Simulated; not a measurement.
# MoSe2/WS2: the cell at several levels of theory

How does the equilibrium cell of a MoSe2/WS2 bilayer, stacking AA depend on the functional? It is relaxed with PBE-D3(BJ), r2SCAN+rVV10 and PBE-D4. This is a trial cell built on a prototype, not taken from a measured structure, and it needn't be the compound's ground state.

The runs shown are made with an electronic-structure code. PAW datasets, plane waves, zero pressure. Computed, not measured; no magnetism was allowed, and the structure may never have been made.

**1. The system as given**

The sheet's in-plane cell has a = 3.639 Å, b = 3.639 Å (γ = 120.0°), and its outermost atoms lie 10.18 Å apart along the normal. Around Mo lie 6 Se at 2.75 Å; around Se lie 3 Mo at 2.75 Å and 1 S at 3.07 Å; around Se lie 3 Mo at 2.75 Å; around W lie 6 S at 2.75 Å; around S lie 3 W at 2.75 Å.

As a file:

```
CELL_PARAMETERS angstrom
3.63852 0.00000 0.00000
-1.81926 3.15105 0.00000
0.00000 0.00000 28.00000
ATOMIC_POSITIONS crystal
Mo 0.33333 0.66667 0.38174
Se 0.66667 0.33333 0.44518
Se 0.66667 0.33333 0.31830
W 0.33333 0.66667 0.61826
S 0.66667 0.33333 0.68170
S 0.66667 0.33333 0.55482
```
Periodic in the plane only; c spans the vacuum.

**2. Relaxation with PBE-D3(BJ)**

File input.yaml:

```yaml
crystal:
  lattice:
    - [3.638522695, 0.0, 0.0]
    - [-1.8192613475, 3.1510530861, 0.0]
    - [0.0, 0.0, 28.0]
  atoms:
    - { symbol: Mo, position: [0.3333333333, 0.6666666667, 0.3817397618] }
    - { symbol: Se, position: [0.6666666667, 0.3333333333, 0.4451785714] }
    - { symbol: Se, position: [0.6666666667, 0.3333333333, 0.3183009521] }
    - { symbol: W, position: [0.3333333333, 0.6666666667, 0.6182602382] }
    - { symbol: S, position: [0.6666666667, 0.3333333333, 0.6816990479] }
    - { symbol: S, position: [0.6666666667, 0.3333333333, 0.5548214286] }
  periodic: [true, true, false]
kpoints:
  mp_grid: { grid: [12, 12, 1] }
hamiltonian:
  xc: pbe
  dispersion: d3bj
scf:
  occupations: { method: fermi_dirac, width: 0.02 }
relax:
  f_tol: 0.005
  cell: {}
```

Launch:

```console
$ dft run input.yaml --threads 4 --pin off --max-ram 5529MiB --backend cpu --events-out ev --progress --plain --runs-dir out
```

Output:

```text
Warning: crystal.periodic: the lattice vector that does not repeat stood 0.000° off the slab's normal, 28.000 Å along it as the deck builds it. The run solves the slab on a vector along the normal, 44.150 Å long, with every atom where it was (on the deck's vector they left 17.82 Å outside them, and the widest stretch free of ions among them is 3.07 Å). A fractional position that the run reports is one of the run's cell, which starts as this one, and not of the deck's: it goes into a deck with that cell's vectors. The slab on that cell runs as it stands in a deck that lists each atom with its symbol and moment, types crystal.periodic and leaves out crystal.checkpoint, crystal.saddle_side, crystal.structure_sha256, crystal.space_group, crystal.setting, crystal.reduce_to_primitive, crystal.supercell, crystal.defects and each atom's wyckoff. Where those keys changed the vectors of the plane, lay the indices of each lattice_plane and lattice_line anew on these rows. Along the normal they count this vector already. An outside_sphere can name other atoms there (type this run's as sites). In the order of the run's atom list the slab is: crystal.lattice: [[3.638522695, 0.0, 0.0], [-1.8192613475, 3.1510530861, 0.0], [0.0, -0.0, 44.15029336480001]]; position: [0.3333333332999999, 0.6666666667, 0.24209835350543474]; position: [0.6666666667, 0.3333333333, 0.28233107980066224]; position: [0.6666666667, 0.3333333333, 0.2018656271467874]; position: [0.3333333332999999, 0.6666666667, 0.39209901792865287]; position: [0.6666666667, 0.3333333333, 0.43233174428730015]; position: [0.6666666667, 0.3333333333, 0.35186629163342537];
Warning: RAYON_NUM_THREADS=4 ignored (pool sized by the plan → 4); use --threads N
crystal.periodic: the lattice vector that does not repeat stood 0.000° off the slab's normal, 28.000 Å along it as the deck builds it. The run solves the slab on a vector along the normal, 44.150 Å long, with every atom where it was (on the deck's vector they left 17.82 Å outside them, and the widest stretch free of ions among them is 3.07 Å). A fractional position that the run reports is one of the run's cell, which starts as this one, and not of the deck's: it goes into a deck with that cell's vectors. The slab on that cell runs as it stands in a deck that lists each atom with its symbol and moment, types crystal.periodic and leaves out crystal.checkpoint, crystal.saddle_side, crystal.structure_sha256, crystal.space_group, crystal.setting, crystal.reduce_to_primitive, crystal.supercell, crystal.defects and each atom's wyckoff. Where those keys changed the vectors of the plane, lay the indices of each lattice_plane and lattice_line anew on these rows. Along the normal they count this vector already. An outside_sphere can name other atoms there (type this run's as sites). In the order of the run's atom list the slab is: crystal.lattice: [[3.638522695, 0.0, 0.0], [-1.8192613475, 3.1510530861, 0.0], [0.0, -0.0, 44.15029336480001]]; position: [0.3333333332999999, 0.6666666667, 0.24209835350543474]; position: [0.6666666667, 0.3333333333, 0.28233107980066224]; position: [0.6666666667, 0.3333333333, 0.2018656271467874]; position: [0.3333333332999999, 0.6666666667, 0.39209901792865287]; position: [0.6666666667, 0.3333333333, 0.43233174428730015]; position: [0.6666666667, 0.3333333333, 0.35186629163342537];
Engine: dft, aarch64-unknown-linux-gnu
Pseudopotentials: kind: paw
Pseudopotential: Mo, paw, valence charge 14, recommended cutoff 420 eV (normal), Mo.paw
Pseudopotential: Se, paw, valence charge 16, recommended cutoff 420 eV (normal), Se.paw
Pseudopotential: W, paw, valence charge 14, recommended cutoff 420 eV (normal), W.paw
Pseudopotential: S, paw, valence charge 6, recommended cutoff 420 eV (normal), S.paw
Functional definition: PBE
  parameter kappa = 0.804
  parameter beta = 0.06672455060314922
  exchange = pbe_x(kappa = kappa, mu = beta*pi^2/3)
  correlation = pbe_c(beta = beta)
Crystal: 6 atoms, lattice volume = 506.191 Å³
Basis set: ecut = 420 eV, 9735 PW (Γ), exchange–correlation on 50×50×600 points (8 copies of the dense FFT grid, shifted against one another)
Bands: 44, of which v1, the nominal top of the filled ones, is band 36 counted from 1 (35 counted from 0)
Symmetry: 6 space group operations
Space group: P3m1 (ITA 156), of the structure as read, at distance tolerance 8.0e-5 Å
k-points: 19 of 144 (time reversal used)
Non-local potential: Mo, projectors of the file, l = 0: 3, l = 1: 2, l = 2: 2, l = 3: 1
Non-local potential: Se, projectors of the file, l = 0: 2, l = 1: 2, l = 2: 3, l = 3: 1
Non-local potential: W, projectors of the file, l = 0: 3, l = 1: 2, l = 2: 2, l = 3: 1
Non-local potential: S, projectors of the file, l = 0: 2, l = 1: 2, l = 2: 2
PAW form: soft (Blöchl's): semilocal exchange-correlation on the pseudo side does not see the compensation charge
PAW one-centre angular grid: Mo, 590 points (default); XC on 64 Gauss nodes
PAW one-centre angular grid: Se, 590 points (default); XC on 64 Gauss nodes
PAW one-centre angular grid: W, 590 points (default); XC on 64 Gauss nodes
PAW one-centre angular grid: S, 110 points (default); XC on 64 Gauss nodes
Initial density: superposition of atomic densities (neutral atoms: chi_scale 0, normalization atom), corrected by the library's trained network
Initial wavefunctions: pseudopotential atomic-orbital guess
Functional: x = pbe(κ = 0.804, μ = 0.2195149727645171), c = pbe(β = 0.06672455060314922)
SCF iter   1: F=—  HF=-28085.327334 eV  |F-HF|=—  |Δ(HF+E_count)|=         —  Δρ=3.05e-3  dr2=1.02e-1  ethr=1.77e-3  ⟨swp⟩=15.2  Hψ=5050  notcnv=0
preconditioner: auto → Resta (q_TF=auto, 1.971 Å⁻¹)  ε∞=3.4  [insulator: Δε(μ)=0.371 eV  Ē_g=6.341 eV  σ=0.020 eV  W_gap=1.00  n_scr=26 (ndim 8)  ℏωp=9.9 eV  f_vac=0.691  D(μ)=0.00/eV (n_scr^D=0)  ε∞_Penn≈3.4  vacuum switching on, ρ_ref=2.9e-3 e/Å³]
SCF iter   2: F=—  HF=-28085.341533 eV  |F-HF|=—  |Δ(HF+E_count)|=   1.42e-2  Δρ=3.06e-3  dr2=1.28e-1  ethr=1.42e-4  ⟨swp⟩=3.6  Hψ=1678  notcnv=0  defer=41
SCF iter   3: F=—  HF=-28085.329335 eV  |F-HF|=—  |Δ(HF+E_count)|=   1.22e-2  Δρ=9.81e-4  dr2=4.11e-3  ethr=1.42e-4  ⟨swp⟩=2.5  Hψ=1234  notcnv=0  defer=41
SCF iter   4: F=—  HF=-28085.332007 eV  |F-HF|=—  |Δ(HF+E_count)|=   2.67e-3  Δρ=4.07e-4  dr2=4.78e-3  ethr=5.71e-6  ⟨swp⟩=3.0  Hψ=1808  notcnv=0  defer=41
SCF iter   5: F=—  HF=-28085.331692 eV  |F-HF|=—  |Δ(HF+E_count)|=   3.14e-4  Δρ=1.07e-4  dr2=1.01e-4  ethr=5.71e-6  ⟨swp⟩=2.3  Hψ=1010  notcnv=0  defer=41
SCF iter   6: F=—  HF=-28085.331691 eV  |F-HF|=—  |Δ(HF+E_count)|=   1.50e-6  Δρ=7.40e-5  dr2=7.45e-5  ethr=1.40e-7  ⟨swp⟩=3.4  Hψ=1708  notcnv=0  defer=41
SCF iter   7: F=—  HF=-28085.331681 eV  |F-HF|=—  |Δ(HF+E_count)|=   9.52e-6  Δρ=5.56e-5  dr2=7.85e-5  ethr=1.03e-7  ⟨swp⟩=2.6  Hψ=1142  notcnv=0  defer=41
SCF iter   8: F=—  HF=-28085.331675 eV  |F-HF|=—  |Δ(HF+E_count)|=   6.28e-6  Δρ=1.02e-5  dr2=1.08e-6  ethr=1.03e-7  ⟨swp⟩=2.2  Hψ=1020  notcnv=0  defer=41
SCF iter   9: F=—  HF=-28085.331675 eV  |F-HF|=—  |Δ(HF+E_count)|=   1.60e-7  Δρ=8.95e-6  dr2=2.92e-6  ethr=1.50e-9  ⟨swp⟩=3.7  Hψ=1831  notcnv=0  defer=41
SCF iter  10: F=—  HF=-28085.331675 eV  |F-HF|=—  |Δ(HF+E_count)|=   1.17e-7  Δρ=4.27e-6  dr2=7.35e-7  ethr=1.50e-9  ⟨swp⟩=2.8  Hψ=1248  notcnv=0  defer=41
SCF iter  11: F=—  HF=-28085.331675 eV  |F-HF|=—  |Δ(HF+E_count)|=   2.14e-8  Δρ=2.36e-6  dr2=1.18e-7  ethr=1.02e-9  ⟨swp⟩=2.2  Hψ=1082  notcnv=0  defer=41
SCF iter  12: F=-28085.331675 eV  HF=-28085.331675 eV  |F-HF|=5.66e-9  |Δ(HF+E_count)|=   2.74e-9  Δρ=1.05e-6  dr2=1.41e-8  ethr=1.39e-10  ⟨swp⟩=5.9  Hψ=3045  notcnv=0
WARN: dispersion: an atom stands within reach of a switch of its C6 between two reference coordination numbers of its element: through that C6 alone, e_disp changes by 0.025 eV or more while the distances to its neighbours run over a stretch of 0.05 Å that contains this geometry (sites counted from 0 in the run's list of atoms or, in a supercell that it derives, in that cell's: here a list of 6) — site 0 (Mo): coordination number 6.562 (about 6.19 to 6.94 with every neighbour 0.05 Å farther or nearer), switch near 6.499 between the references 11.056 (weight 0.99) and 1.942 (weight 0.01), e_disp changing by some 0.15 eV. This is how the published method behaves, and the energy and the forces stay consistent. Where you compare this geometry's total energy with another's, compare their components.e_disp too, and, where the geometries are yours to choose, keep both on one side of the switch, which a site's coordination number tells: a relaxation that ends in reach of it can search the other side under relax.adjacent_minimum: search, except where no move that the cell, the constraints and the symmetry allow carries the atom there
SCF 1 converged in 12 iterations: F = -28085.331675 eV  dr2 = 1.41e-8
relax step   1: F+E_penalty+E_count = -28085.33167490 eV  Δ(F+E_penalty+E_count) = +0.000e0 eV  max|allowed force component| = 4.005e0 eV/Å  Δτ_max = 0.0000 Å  P = -29.514 N/m  Ω = 506.191 Å³  fix = [c, alpha, beta]  reactions: c -0.000 N/m  (12 SCF iters, dr2 threshold 1.00e-7 eV, accepted)
[... from here on, the SCF cycles and remarks between the steps are left out ...]
relax step   2: F+E_penalty+E_count = -28087.54365566 eV  Δ(F+E_penalty+E_count) = -2.212e0 eV  max|allowed force component| = 2.036e0 eV/Å  Δτ_max = 0.1950 Å  P = -27.037 N/m  Ω = 488.757 Å³  energy of the carried Pulay correction = +4.184e-4 eV  fix = [c, alpha, beta]  reactions: c -0.000 N/m  (11 SCF iters, dr2 threshold 6.00e-7 eV, accepted)
relax step   3: F+E_penalty+E_count = -28089.12702082 eV  Δ(F+E_penalty+E_count) = -1.583e0 eV  max|allowed force component| = 1.213e0 eV/Å  Δτ_max = 0.1577 Å  P = -11.989 N/m  Ω = 441.877 Å³  energy of the carried Pulay correction = +1.620e-3 eV  fix = [c, alpha, beta]  reactions: c -0.000 N/m  (11 SCF iters, dr2 threshold 6.00e-7 eV, accepted)
relax step   4: F+E_penalty+E_count = -28089.73722706 eV  Δ(F+E_penalty+E_count) = -6.102e-1 eV  max|allowed force component| = 5.112e-1 eV/Å  Δτ_max = 0.1453 Å  P = +0.133 N/m  Ω = 396.973 Å³  energy of the carried Pulay correction = +2.888e-3 eV  fix = [c, alpha, beta]  reactions: c +0.000 N/m  (10 SCF iters, dr2 threshold 6.00e-7 eV, accepted)
relax step   5: F+E_penalty+E_count = -28089.74679605 eV  Δ(F+E_penalty+E_count) = -9.569e-3 eV  max|allowed force component| = 2.119e-1 eV/Å  Δτ_max = 0.1948 Å  P = -0.389 N/m  Ω = 394.969 Å³  energy of the carried Pulay correction = +2.948e-3 eV  fix = [c, alpha, beta]  reactions: c -0.000 N/m  (11 SCF iters, dr2 threshold 6.00e-7 eV, accepted)
relax step   6: F+E_penalty+E_count = -28089.75448449 eV  Δ(F+E_penalty+E_count) = -7.688e-3 eV  max|allowed force component| = 3.555e-2 eV/Å  Δτ_max = 0.0977 Å  P = +0.010 N/m  Ω = 394.788 Å³  energy of the carried Pulay correction = +2.953e-3 eV  fix = [c, alpha, beta]  reactions: c +0.000 N/m  (10 SCF iters, dr2 threshold 6.00e-7 eV, accepted)
relax step   7: F+E_penalty+E_count = -28089.75457467 eV  Δ(F+E_penalty+E_count) = -9.018e-5 eV  max|allowed force component| = 6.778e-3 eV/Å  Δτ_max = 0.0081 Å  P = -0.015 N/m  Ω = 394.947 Å³  energy of the carried Pulay correction = +2.948e-3 eV  fix = [c, alpha, beta]  reactions: c -0.000 N/m  (8 SCF iters, dr2 threshold 7.90e-8 eV, accepted)
relax step   8: F+E_penalty+E_count = -28089.75458072 eV  Δ(F+E_penalty+E_count) = -6.047e-6 eV  max|allowed force component| = 3.315e-4 eV/Å  Δτ_max = 0.0008 Å  P = -0.000 N/m  Ω = 394.913 Å³  energy of the carried Pulay correction = +2.949e-3 eV  fix = [c, alpha, beta]  reactions: c -0.000 N/m  (7 SCF iters, dr2 threshold 2.87e-9 eV, accepted)
relax step   9: F+E_penalty+E_count = -28089.75170477 eV  Δ(F+E_penalty+E_count) = +2.876e-3 eV  max|allowed force component| = 8.457e-4 eV/Å  Δτ_max = 0.0000 Å  P = -0.004 N/m  Ω = 394.913 Å³  fix = [c, alpha, beta]  reactions: c -0.000 N/m  stress off target by 4.30e-3 N/m on what of the cell is left free  SCF on the basis re-selected at this cell (its energy is not comparable with the rows above)  (10 SCF iters)
basis re-selected at this cell: Δ(F+E_penalty+E_count) = +2.876e-3 eV, ΔP = -0.004 N/m vs the last step (what re-selecting the basis moved, of the pressure what is left beyond the Pulay correction that the steps carried, after the strain that the cell walked since its last selection, with what the two solves' SCF thresholds leave and, on support functions, any second-order correction that the steps lacked; it is no measure of the basis error at this ecutwfc). The dense FFT grid was sized anew with the basis: this SCF ran on 24×24×300 points, the steps before it on 25×25×300, so part of this shift can come from that change (see relax.cell in the input reference). This SCF's stress stands 4.30e-3 N/m from its target on what of the cell is left free (relax.cell.stress_2d_tol is 5.00e-2 N/m) and its largest allowed force component is 8.46e-4 eV/Å (relax.f_tol is 5.00e-3 eV/Å): within both
SCF converged after 10 iterations
Free energy (F): -28089.751705 eV
Harris-Foulkes:  -28089.751705 eV  (|F-HF|=5.09e-11)
Internal energy: -28089.751705 eV  (E = F + TS)
E sigma→0 (E₀):  -28089.751705 eV
Fermi energy:    -4.639168 eV
--- Per-component energies (eV) ---
  E_band       = -2232.150368
  E_kinetic    = 1346.344081
  E_local      = -373565.347158  (includes V_loc(G=0)·N_el)
  E_nonlocal   = -990.710281
  E_hartree    = 185830.432266
  E_xc         = -855.229914
  E_vxc        = -841.971306  (∫ρ·V_xc dr)
  E_paw        = -16787.127597  (= ΣΔE_a)
  E_vpaw       = 158.671408  (= ΣTr[D̂ρ^β])
  E_aug_tail   = -0.001211  (compensation charges beyond the density's cutoff)
  E_ewald      = 176934.116104
  E_disp       = -2.227994  (pairwise vdW)
  E_smearing   = -0.000000  (= −TS)
  E_closure    = -0.000000  (closes the sum)
  Σ components = -28089.751705   (vs F -28089.751705, Δ=0.00e0)
--- Forces (eV/Å), atoms counted from 1 ---
  atom   1  Mo     0.00000000     0.00000000    -0.00012244
  atom   2  Se     0.00000000    -0.00000000     0.00083897
  atom   3  Se     0.00000000    -0.00000000    -0.00084559
  atom   4  W     -0.00000000     0.00000000    -0.00001582
  atom   5  S      0.00000000    -0.00000000     0.00048785
  atom   6  S      0.00000000     0.00000000    -0.00034200
  max |Σ_I F_I| component: 9.73e-7 eV/Å
--- 2D stress c σ (N/m, compression-positive) ---
       -0.004299      -0.000000      -0.000000
       -0.000000      -0.004299       0.000000
       -0.000000       0.000000      -0.000000
  P = ½ c Tr σ = -0.0043 N/m
--- Relaxed structure (8 steps of the walk, 8 accepted, 1 SCFs on fresh bases) ---
  F+E_penalty+E_count = -28089.75170477 eV   max|allowed force component| = 8.457e-4 eV/Å   (the final SCF, on the basis selected at the relaxed cell)
  cell:  # Å, volume = 394.9132 Å³
    - [3.2137990858924756, 3.751596783351548e-33, -3.0827794520918824e-80]
    - [-1.6068995429462378, 2.783231651042091, 2.0334197152628497e-80]
    - [-3.740683475087801e-79, 6.893970927997432e-80, 44.15029336480001]
  atoms:
    - { symbol: Mo, position: [0.33333333333333326, 0.6666666666666665, 0.23960985069457394] }
    - { symbol: Se, position: [0.6666666666666667, 0.33333333333333337, 0.27809032728197447] }
    - { symbol: Se, position: [0.6666666666666667, 0.33333333333333337, 0.20111393945812187] }
    - { symbol: W, position: [0.33333333333333326, 0.6666666666666665, 0.3945774052674325] }
    - { symbol: S, position: [0.6666666666666667, 0.33333333333333337, 0.4298429832916666] }
    - { symbol: S, position: [0.6666666666666667, 0.33333333333333337, 0.3593576083084929] }
```

Run time: 1.9 min. Hardware: 4 threads of Arm Neoverse V1, shared host; peak memory 1.1 GiB.

Step by step:

```
step  energy change (meV/atom)  largest force (eV/Å)  area (Å²/atom)
   1                       0.0                4.0046           1.911
   2                    -368.7                2.0360           1.845
   3                    -632.6                1.2130           1.668
   4                    -734.3                0.5112           1.499
   5                    -735.9                0.2119           1.491
   6                    -737.1                0.0355           1.490
   7                    -737.1                0.0068           1.491
   8                    -737.2                0.0003           1.491
   9                    -736.7                0.0008           1.491
```

The table lists every geometry solved, with passes on a fresh basis, whose energies don't compare exactly with the rows above.

```
                       before   after    change
                a (Å)   3.639   3.214  -11.67 %
       area (Å²/atom)   1.911   1.491  -21.98 %
shortest distance (Å)   2.751   2.421  -12.00 %
        thickness (Å)  10.175  10.098  -0.077 Å
```

(Part 1 of 3 ends here.)
